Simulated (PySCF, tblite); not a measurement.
# CH3FeNO3: changes of charge, part 2 of 2

tblite 0.8.0 and PySCF 2.14.0. Atoms count from 0.

### 12 Changes of charge: PBE0-D3(BJ)/ma-def2-SVP

This step combines the energies above: geometries from BP86-D3(BJ)/def2-SVP, zero-point and thermal terms from GFN2-xTB.

Job settings and geometry (Å):

```
{"job": {"kind": "rx", "dirs": [1], "deep": 3, "geom": {"xc": "BP86", "basis": "def2-SVP", "d3": "d3bj", "grid": 1}, "level": {"xc": "PBE0", "basis": "ma-def2-SVP", "d3": "d3bj", "solvents": ["acetonitrile"]}}, "charge": 0, "multiplicity": 1}
Fe     0.038689     1.264261     0.315048
O      0.424545     0.761224     1.788270
O      1.392773     1.405587    -0.532485
O     -0.875749     2.556357     0.288450
N     -0.803251    -0.010652    -0.376250
C     -0.178558    -1.275010    -0.411016
H     -0.840082    -2.030288    -0.891422
H      0.800319    -1.209998    -0.959178
H      0.085120    -1.592415     0.635979
```

Output (the driver's rows laid out field by field):

```text
ionisation and electron attachment, PBE0-D3(BJ)/ma-def2-SVP // BP86-D3(BJ)/def2-SVP

row 1
  change                  oxidation
  charge                  1
  multiplicity            2
  vertical_ev             9.8154
  vertical_s2             1.917
  formula                 CH3FeNO3
  kept                    yes
  pieces                  1
  point_group             C1
```

Wall time 18 min (1 thread of Arm Neoverse V2, shared host); peak memory 0.95 GiB.

Warnings kept with the result: an SCF of a piece did not converge or was refused.

Energy taken up on oxidation, or given off on reduction (eV; adiabatic with zero-point energy):

```csv
change,product,vertical,adiabatic,free energy,reorganisation,⟨S²⟩
oxidation (multiplicity 2),CH3FeNO3,9.82,–,–,–,–
```

### 13 Single point (CH₃FeNO₃): BP86-D3(BJ)/def2-SVP

Geometry: BP86-D3(BJ)/def2-SVP.

Job settings and geometry (Å):

```
{"job": {"kind": "sp", "xc": "BP86", "basis": "def2-SVP", "d3": "d3bj", "grid": 2}, "charge": 0, "multiplicity": 1}
Fe     0.038689     1.264261     0.315048
O      0.424545     0.761224     1.788270
O      1.392773     1.405587    -0.532485
O     -0.875749     2.556357     0.288450
N     -0.803251    -0.010652    -0.376250
C     -0.178558    -1.275010    -0.411016
H     -0.840082    -2.030288    -0.891422
H      0.800319    -1.209998    -0.959178
H      0.085120    -1.592415     0.635979
```

Output:

```text
coarse grid: 40712 points
cycle   1  E = -1572.8721907592  dE =  1.014e+01  |g| = 5.327e+00  |ddm| = 4.151e+00
cycle   2  E = -1544.6868175244  dE =  2.819e+01  |g| = 1.034e+01  |ddm| = 2.316e+01
cycle   3  E = -1570.2684026043  dE = -2.558e+01  |g| = 6.534e+00  |ddm| = 2.156e+01
cycle   4  E = -1571.2630067704  dE = -9.946e-01  |g| = 6.593e+00  |ddm| = 4.913e+00
cycle   5  E = -1576.7894374181  dE = -5.526e+00  |g| = 5.583e+00  |ddm| = 5.196e+00
cycle   6  E = -1580.3466025837  dE = -3.557e+00  |g| = 3.597e+00  |ddm| = 3.492e+00
cycle   7  E = -1578.1754015872  dE =  2.171e+00  |g| = 4.802e+00  |ddm| = 3.738e+00
cycle   8  E = -1578.7294666783  dE = -5.541e-01  |g| = 5.035e+00  |ddm| = 3.351e+00
cycle   9  E = -1577.2460328930  dE =  1.483e+00  |g| = 5.137e+00  |ddm| = 2.532e+00
cycle  10  E = -1572.5361208933  dE =  4.710e+00  |g| = 5.438e+00  |ddm| = 4.753e+00
cycle  11  E = -1572.7815761265  dE = -2.455e-01  |g| = 6.594e+00  |ddm| = 5.482e+00
...
cycle  46  E = -1583.7464645199  dE = -3.992e-02  |g| = 3.894e-01  |ddm| = 2.208e-01
cycle  47  E = -1583.7538414269  dE = -7.377e-03  |g| = 3.219e-01  |ddm| = 7.300e-02
cycle  48  E = -1583.7694415367  dE = -1.560e-02  |g| = 1.015e-01  |ddm| = 2.065e-01
cycle  49  E = -1583.7713280067  dE = -1.886e-03  |g| = 2.936e-02  |ddm| = 7.820e-02
cycle  50  E = -1583.7714499760  dE = -1.220e-04  |g| = 1.595e-02  |ddm| = 3.309e-02
cycle  51  E = -1583.7715047498  dE = -5.477e-05  |g| = 2.596e-03  |ddm| = 1.294e-02
cycle  52  E = -1583.7715052314  dE = -4.816e-07  |g| = 2.000e-03  |ddm| = 3.556e-03
cycle  53  E = -1583.7715060649  dE = -8.335e-07  |g| = 2.186e-04  |ddm| = 1.510e-03
cycle  54  E = -1583.7715060758  dE = -1.085e-08  |g| = 4.670e-05  |ddm| = 2.210e-04
cycle  55  E = -1583.7715060763  dE = -5.557e-10  |g| = 9.305e-06  |ddm| = 4.813e-05
converged SCF energy = -1583.7715060763
```

Wall time 27 s (1 thread of Arm Neoverse V2, shared host); peak memory 0.45 GiB.

### 14 Single point (CH₃FeNO₃+ (doublet)): BP86-D3(BJ)/def2-SVP

Geometry: BP86-D3(BJ)/def2-SVP, that of another charge or spin state.

Settings changed since step 13:

```diff
@@ -1,2 +1,2 @@
-{"job": {"kind": "sp", "xc": "BP86", "basis": "def2-SVP", "d3": "d3bj", "grid": 2}, "charge": 0, "multiplicity": 1}
+{"job": {"kind": "sp", "xc": "BP86", "basis": "def2-SVP", "d3": "d3bj", "grid": 2}, "charge": 1, "multiplicity": 2}
 Fe     0.038689     1.264261     0.315048
```

Output (excerpt; [...] marks lines left out):

```text
final grid: 85200 points
cycle   1  E = -1507.6867047814  dE =  6.899e+01  |g| = 9.929e+00  |ddm| = 1.519e+01
cycle   2  E = -1389.3240398636  dE =  1.184e+02  |g| = 1.314e+01  |ddm| = 1.774e+01
cycle   3  E = -1560.0501934653  dE = -1.707e+02  |g| = 5.105e+00  |ddm| = 9.119e+00
cycle   4  E = -1464.9397885499  dE =  9.511e+01  |g| = 1.090e+01  |ddm| = 3.758e+01
cycle   5  E = -1544.8083269509  dE = -7.987e+01  |g| = 6.491e+00  |ddm| = 3.521e+01
cycle   6  E = -1564.4118391477  dE = -1.960e+01  |g| = 5.372e+00  |ddm| = 7.885e+00
cycle   7  E = -1579.5088451388  dE = -1.510e+01  |g| = 2.704e+00  |ddm| = 9.349e+00
cycle   8  E = -1575.0564757443  dE =  4.452e+00  |g| = 3.454e+00  |ddm| = 3.126e+00
cycle   9  E = -1580.3607936129  dE = -5.304e+00  |g| = 2.384e+00  |ddm| = 3.338e+00
cycle  10  E = -1580.7549036871  dE = -3.941e-01  |g| = 2.320e+00  |ddm| = 2.329e+00
[... 20 cycles left out ...]
cycle  31  E = -1583.3956791145  dE = -4.561e-05  |g| = 4.059e-03  |ddm| = 3.019e-02
cycle  32  E = -1583.3956695460  dE =  9.568e-06  |g| = 4.368e-03  |ddm| = 8.122e-03
cycle  33  E = -1583.3957044088  dE = -3.486e-05  |g| = 1.648e-03  |ddm| = 3.708e-02
cycle  34  E = -1583.3957051396  dE = -7.308e-07  |g| = 1.557e-03  |ddm| = 5.658e-03
cycle  35  E = -1583.3957065105  dE = -1.371e-06  |g| = 5.246e-04  |ddm| = 2.530e-03
cycle  36  E = -1583.3957066914  dE = -1.810e-07  |g| = 2.773e-04  |ddm| = 9.238e-04
cycle  37  E = -1583.3957067576  dE = -6.622e-08  |g| = 1.300e-04  |ddm| = 9.003e-04
cycle  38  E = -1583.3957067651  dE = -7.492e-09  |g| = 1.057e-04  |ddm| = 3.107e-04
cycle  39  E = -1583.3957067655  dE = -3.688e-10  |g| = 1.531e-04  |ddm| = 1.943e-04
cycle  40  E = -1583.3957067753  dE = -9.850e-09  |g| = 6.428e-05  |ddm| = 3.488e-04
converged SCF energy = -1583.3957067753
```

Wall time 4.6 min (1 thread of Arm Neoverse V2, shared host); peak memory 0.52 GiB.

### 15 Single point (CH3FeNO3): BP86-D3(BJ)/def2-SVP

Geometry: BP86-D3(BJ)/def2-SVP, that of another charge or spin state.

Job settings and geometry (Å):

```
{"job": {"kind": "sp", "xc": "BP86", "basis": "def2-SVP", "d3": "d3bj", "grid": 2}, "charge": 0, "multiplicity": 1}
Fe     0.043761     1.410966     0.079036
O      0.271102     1.225693     1.621382
O      1.304615     2.080085    -0.634009
O     -1.298566     2.203763    -0.235572
N     -0.115284    -0.141220    -0.617569
C     -0.041292    -1.427561    -0.149032
H     -0.994516    -1.962282    -0.445665
H      0.733582    -1.976527    -0.767591
H      0.166451    -1.527237     0.947793
```

Output:

```text
coarse grid: 40712 points
cycle   1  E = -1572.8817317015  dE =  1.017e+01  |g| = 5.327e+00  |ddm| = 4.128e+00
cycle   2  E = -1544.9282891691  dE =  2.795e+01  |g| = 1.038e+01  |ddm| = 2.061e+01
cycle   3  E = -1571.1830731551  dE = -2.625e+01  |g| = 6.322e+00  |ddm| = 1.910e+01
cycle   4  E = -1573.4760322350  dE = -2.293e+00  |g| = 6.305e+00  |ddm| = 4.615e+00
cycle   5  E = -1574.1711508166  dE = -6.951e-01  |g| = 6.248e+00  |ddm| = 5.154e+00
cycle   6  E = -1580.4507978325  dE = -6.280e+00  |g| = 3.419e+00  |ddm| = 3.586e+00
cycle   7  E = -1577.5398893870  dE =  2.911e+00  |g| = 5.159e+00  |ddm| = 3.960e+00
cycle   8  E = -1579.7593871555  dE = -2.219e+00  |g| = 4.238e+00  |ddm| = 3.271e+00
cycle   9  E = -1577.6795937314  dE =  2.080e+00  |g| = 5.092e+00  |ddm| = 3.644e+00
cycle  10  E = -1573.6877424477  dE =  3.992e+00  |g| = 5.206e+00  |ddm| = 4.439e+00
cycle  11  E = -1577.1301787491  dE = -3.442e+00  |g| = 5.767e+00  |ddm| = 5.002e+00
...
cycle  46  E = -1583.7501367100  dE =  6.701e-04  |g| = 2.471e-01  |ddm| = 5.349e-02
cycle  47  E = -1583.7560872588  dE = -5.951e-03  |g| = 1.297e-01  |ddm| = 1.355e-01
cycle  48  E = -1583.7550293548  dE =  1.058e-03  |g| = 1.241e-01  |ddm| = 1.664e-01
cycle  49  E = -1583.7578637248  dE = -2.834e-03  |g| = 6.137e-02  |ddm| = 1.526e-01
cycle  50  E = -1583.7588236326  dE = -9.599e-04  |g| = 1.101e-02  |ddm| = 5.409e-02
cycle  51  E = -1583.7588501246  dE = -2.649e-05  |g| = 2.471e-03  |ddm| = 1.039e-02
cycle  52  E = -1583.7588512679  dE = -1.143e-06  |g| = 1.051e-03  |ddm| = 1.440e-03
cycle  53  E = -1583.7588514729  dE = -2.050e-07  |g| = 2.777e-04  |ddm| = 6.786e-04
cycle  54  E = -1583.7588514876  dE = -1.473e-08  |g| = 1.180e-04  |ddm| = 3.540e-04
cycle  55  E = -1583.7588514910  dE = -3.361e-09  |g| = 1.028e-05  |ddm| = 1.232e-04
converged SCF energy = -1583.7588514910
```

It took 27 s on 1 thread of Arm Neoverse V2, shared host; peak memory 0.46 GiB.

### 16 Single point (CH₃FeNO₃+ (doublet)): BP86-D3(BJ)/def2-SVP

Geometry: BP86-D3(BJ)/def2-SVP.

Settings changed since step 15:

```diff
@@ -1,2 +1,2 @@
-{"job": {"kind": "sp", "xc": "BP86", "basis": "def2-SVP", "d3": "d3bj", "grid": 2}, "charge": 0, "multiplicity": 1}
+{"job": {"kind": "sp", "xc": "BP86", "basis": "def2-SVP", "d3": "d3bj", "grid": 2}, "charge": 1, "multiplicity": 2}
 Fe     0.043761     1.410966     0.079036
```

Output:

```text
final grid: 85200 points
cycle   1  E = -1515.7050169454  dE =  6.062e+01  |g| = 1.017e+01  |ddm| = 1.543e+01
cycle   2  E = -1384.8227015514  dE =  1.309e+02  |g| = 1.194e+01  |ddm| = 1.775e+01
cycle   3  E = -1554.3712059008  dE = -1.695e+02  |g| = 5.288e+00  |ddm| = 1.171e+01
cycle   4  E = -1527.7083935249  dE =  2.666e+01  |g| = 7.355e+00  |ddm| = 1.034e+01
cycle   5  E = -1569.1175353163  dE = -4.141e+01  |g| = 4.759e+00  |ddm| = 7.109e+00
cycle   6  E = -1567.1488551450  dE =  1.969e+00  |g| = 4.950e+00  |ddm| = 3.373e+00
cycle   7  E = -1578.7069587366  dE = -1.156e+01  |g| = 2.544e+00  |ddm| = 3.097e+00
cycle   8  E = -1567.5817103303  dE =  1.113e+01  |g| = 5.054e+00  |ddm| = 5.416e+00
cycle   9  E = -1575.7871326922  dE = -8.205e+00  |g| = 4.179e+00  |ddm| = 4.805e+00
cycle  10  E = -1579.5285116377  dE = -3.741e+00  |g| = 2.574e+00  |ddm| = 2.500e+00
cycle  11  E = -1578.7684863232  dE =  7.600e-01  |g| = 3.564e+00  |ddm| = 2.870e+00
...
cycle  65  E = -1583.4036256057  dE = -2.140e-06  |g| = 7.703e-04  |ddm| = 8.019e-03
cycle  66  E = -1583.4036259410  dE = -3.353e-07  |g| = 9.121e-04  |ddm| = 2.470e-03
cycle  67  E = -1583.4036269899  dE = -1.049e-06  |g| = 2.852e-04  |ddm| = 6.783e-03
cycle  68  E = -1583.4036269158  dE =  7.405e-08  |g| = 5.680e-04  |ddm| = 8.465e-04
cycle  69  E = -1583.4036270964  dE = -1.805e-07  |g| = 1.433e-04  |ddm| = 1.849e-03
cycle  70  E = -1583.4036271262  dE = -2.985e-08  |g| = 9.982e-05  |ddm| = 8.918e-04
cycle  71  E = -1583.4036271432  dE = -1.696e-08  |g| = 5.800e-05  |ddm| = 5.307e-04
cycle  72  E = -1583.4036271455  dE = -2.321e-09  |g| = 1.062e-04  |ddm| = 4.822e-04
cycle  73  E = -1583.4036271445  dE =  1.033e-09  |g| = 1.158e-04  |ddm| = 2.279e-04
cycle  74  E = -1583.4036271506  dE = -6.107e-09  |g| = 3.256e-05  |ddm| = 1.913e-04
converged SCF energy = -1583.4036271506
```

Run time: 4.5 min. Hardware: 1 thread of Arm Neoverse V2, shared host; peak memory 0.5 GiB.

### 17 Single point (CH3FeNO3): BP86-D3(BJ)/def2-SVP in acetonitrile

Geometry: BP86-D3(BJ)/def2-SVP.

Job settings and geometry (Å):

```
{"job": {"kind": "sp", "xc": "BP86", "basis": "def2-SVP", "d3": "d3bj", "grid": 2, "solvent": "acetonitrile"}, "charge": 0, "multiplicity": 1}
Fe     0.038689     1.264261     0.315048
O      0.424545     0.761224     1.788270
O      1.392773     1.405587    -0.532485
O     -0.875749     2.556357     0.288450
N     -0.803251    -0.010652    -0.376250
C     -0.178558    -1.275010    -0.411016
H     -0.840082    -2.030288    -0.891422
H      0.800319    -1.209998    -0.959178
H      0.085120    -1.592415     0.635979
```

Output:

```text
final grid: 85200 points
cycle   1  E = -1583.7484118559  dE =  2.941e-02  |g| = 3.564e-01  |ddm| = 4.306e-01
cycle   2  E = -1582.8436305691  dE =  9.048e-01  |g| = 1.935e+00  |ddm| = 1.862e+00
cycle   3  E = -1583.6826589202  dE = -8.390e-01  |g| = 7.139e-01  |ddm| = 1.402e+00
cycle   4  E = -1583.7711171199  dE = -8.846e-02  |g| = 2.349e-01  |ddm| = 5.568e-01
cycle   5  E = -1583.7724387358  dE = -1.322e-03  |g| = 2.073e-01  |ddm| = 1.672e-01
cycle   6  E = -1583.7782178275  dE = -5.779e-03  |g| = 7.804e-02  |ddm| = 1.540e-01
cycle   7  E = -1583.7793598408  dE = -1.142e-03  |g| = 3.397e-02  |ddm| = 6.154e-02
cycle   8  E = -1583.7793389206  dE =  2.092e-05  |g| = 3.689e-02  |ddm| = 4.563e-02
cycle   9  E = -1583.7795831365  dE = -2.442e-04  |g| = 8.488e-03  |ddm| = 2.619e-02
cycle  10  E = -1583.7795917810  dE = -8.644e-06  |g| = 5.633e-03  |ddm| = 4.416e-03
cycle  11  E = -1583.7795966411  dE = -4.860e-06  |g| = 5.219e-04  |ddm| = 3.077e-03
cycle  12  E = -1583.7795967075  dE = -6.646e-08  |g| = 1.328e-04  |ddm| = 4.916e-04
cycle  13  E = -1583.7795967063  dE =  1.173e-09  |g| = 1.335e-04  |ddm| = 2.008e-04
cycle  14  E = -1583.7795967106  dE = -4.291e-09  |g| = 4.762e-06  |ddm| = 1.185e-04
converged SCF energy = -1583.7795967106
```

Run time: 4.2 s. Hardware: 1 thread of Arm Neoverse V2, shared host; peak memory 0.57 GiB.

### 18 Single point (CH3FeNO3+ (doublet)): BP86-D3(BJ)/def2-SVP in acetonitrile

Geometry: BP86-D3(BJ)/def2-SVP.

Job settings and geometry (Å):

```
{"job": {"kind": "sp", "xc": "BP86", "basis": "def2-SVP", "d3": "d3bj", "grid": 2, "solvent": "acetonitrile"}, "charge": 1, "multiplicity": 2}
Fe     0.043761     1.410966     0.079036
O      0.271102     1.225693     1.621382
O      1.304615     2.080085    -0.634009
O     -1.298566     2.203763    -0.235572
N     -0.115284    -0.141220    -0.617569
C     -0.041292    -1.427561    -0.149032
H     -0.994516    -1.962282    -0.445665
H      0.733582    -1.976527    -0.767591
H      0.166451    -1.527237     0.947793
```

Output:

```text
final grid: 85200 points
cycle   1  E = -1583.4209472010  dE =  7.628e-02  |g| = 3.758e-01  |ddm| = 4.921e-01
cycle   2  E = -1581.4827037618  dE =  1.938e+00  |g| = 1.843e+00  |ddm| = 1.862e+00
cycle   3  E = -1583.1374428292  dE = -1.655e+00  |g| = 9.210e-01  |ddm| = 1.534e+00
cycle   4  E = -1583.3764026206  dE = -2.390e-01  |g| = 6.374e-01  |ddm| = 8.483e-01
cycle   5  E = -1583.4179367888  dE = -4.153e-02  |g| = 4.480e-01  |ddm| = 3.548e-01
cycle   6  E = -1583.4939542859  dE = -7.602e-02  |g| = 1.469e-01  |ddm| = 3.273e-01
cycle   7  E = -1583.4936286442  dE =  3.256e-04  |g| = 1.255e-01  |ddm| = 1.486e-01
cycle   8  E = -1583.4942867270  dE = -6.581e-04  |g| = 1.165e-01  |ddm| = 1.793e-01
cycle   9  E = -1583.5002706687  dE = -5.984e-03  |g| = 1.243e-02  |ddm| = 9.675e-02
cycle  10  E = -1583.5003100266  dE = -3.936e-05  |g| = 7.057e-03  |ddm| = 7.738e-03
cycle  11  E = -1583.5003259847  dE = -1.596e-05  |g| = 3.092e-03  |ddm| = 5.410e-03
cycle  12  E = -1583.5003295393  dE = -3.555e-06  |g| = 9.228e-04  |ddm| = 3.526e-03
cycle  13  E = -1583.5003304336  dE = -8.943e-07  |g| = 5.417e-04  |ddm| = 3.264e-03
cycle  14  E = -1583.5003310976  dE = -6.640e-07  |g| = 4.800e-04  |ddm| = 2.480e-03
cycle  15  E = -1583.5003319987  dE = -9.011e-07  |g| = 2.988e-04  |ddm| = 5.611e-03
cycle  16  E = -1583.5003324053  dE = -4.066e-07  |g| = 2.915e-04  |ddm| = 5.184e-03
cycle  17  E = -1583.5003324245  dE = -1.920e-08  |g| = 1.330e-04  |ddm| = 1.128e-03
cycle  18  E = -1583.5003324581  dE = -3.366e-08  |g| = 1.134e-04  |ddm| = 1.342e-03
cycle  19  E = -1583.5003324631  dE = -4.984e-09  |g| = 7.749e-05  |ddm| = 2.950e-04
converged SCF energy = -1583.5003324631
```

Run time: 8.2 s. Hardware: 1 thread of Arm Neoverse V2, shared host; peak memory 0.55 GiB.

### 19 Changes of charge: BP86-D3(BJ)/def2-SVP

This step combines the energies above: geometries from BP86-D3(BJ)/def2-SVP, zero-point and thermal terms from GFN2-xTB.

Job settings and geometry (Å):

```
{"job": {"kind": "rx", "dirs": [1], "deep": 3, "geom": {"xc": "BP86", "basis": "def2-SVP", "d3": "d3bj", "grid": 1}, "level": {"xc": "BP86", "basis": "def2-SVP", "d3": "d3bj", "solvents": ["acetonitrile"]}}, "charge": 0, "multiplicity": 1}
Fe     0.038689     1.264261     0.315048
O      0.424545     0.761224     1.788270
O      1.392773     1.405587    -0.532485
O     -0.875749     2.556357     0.288450
N     -0.803251    -0.010652    -0.376250
C     -0.178558    -1.275010    -0.411016
H     -0.840082    -2.030288    -0.891422
H      0.800319    -1.209998    -0.959178
H      0.085120    -1.592415     0.635979
```

Output (the driver's rows laid out field by field):

```text
ionisation and electron attachment, BP86-D3(BJ)/def2-SVP // BP86-D3(BJ)/def2-SVP

row 1
  change                  oxidation
  charge                  1
  multiplicity            2
  vertical_ev             10.226
  vertical_s2             0.885
  formula                 CH3FeNO3
  kept                    yes
  pieces                  1
  point_group             C1
  adiabatic_electronic_ev 10.0105
  adiabatic_ev            9.913
  free_energy_ev          9.891
  s2                      0.791
  bonds_moved             4 5 1.411 1.371; 0 1 1.604 1.57; 0 4 1.677 1.709; 5 6 1.113 1.132
  spin_on                 2 O 0.418; 4 N 0.373; 3 O 0.319; 1 O -0.117
  charge_moved            2 O 0.224; 1 O 0.189; 3 O 0.164; 4 N 0.163
  vertical_back_ev        9.6661
  relaxation_parent_ev    0.3443
  relaxation_ion_ev       0.2155
  reorganisation_ev       0.5598
  solution                solvent acetonitrile, absolute_potential_v 7.4797, solvation_parent_kj -21.24, solvation_ion_kj -253.9
```

Run time: 10 min. Hardware: 1 thread of Arm Neoverse V2, shared host; peak memory 0.55 GiB.

Energy taken up on oxidation, or given off on reduction (eV; adiabatic with zero-point energy):

```csv
change,product,vertical,adiabatic,free energy,reorganisation,⟨S²⟩
oxidation (multiplicity 2),CH3FeNO3,10.23,9.91,9.89,0.56,0.79
```

On oxidation to multiplicity 2 charge changes most on O2 (+0.22 e), O1 (+0.19 e), O3 (+0.16 e); the spin sits on O2 (0.42), N4 (0.37), O3 (0.32); the bond N4–C5 goes from 1.411 to 1.371 Å; the absolute potential is 7.48 V in acetonitrile.

### 20 Summary of results

This closing draws on all 2 parts.

| quantity | value |
| --- | --- |
| strongest single infrared mode (GFN2-xTB) | 1096 cm⁻¹, 243 km/mol |
| zero-point energy (GFN2-xTB) | 32.6 kcal/mol |
| rotational constants (main isotopes) | 4.50, 2.47, 2.45 GHz |
| ionisation energy (PBE0-D3(BJ)/ma-def2-SVP) | vertical 9.82 eV |
| ionisation energy (BP86-D3(BJ)/def2-SVP) | vertical 10.23 eV, adiabatic 9.91 eV |
| runs | 1 failed, 0 ended on unsound input |

What this shows: The lowest mode is imaginary (43i cm⁻¹), so the xTB geometry is not a minimum. Unscaled tight-binding wavenumbers are off by several per cent, some by more. Its intensities can rank the bands wrongly. The optimisation took 21 steps and gained 1.628 eV; among the close pairs (by a distance rule), Fe0–N4 changed most, from 1.546 to 1.677 Å (BP86/def2-SVP). In steps 6, 14 the state is spin-contaminated.
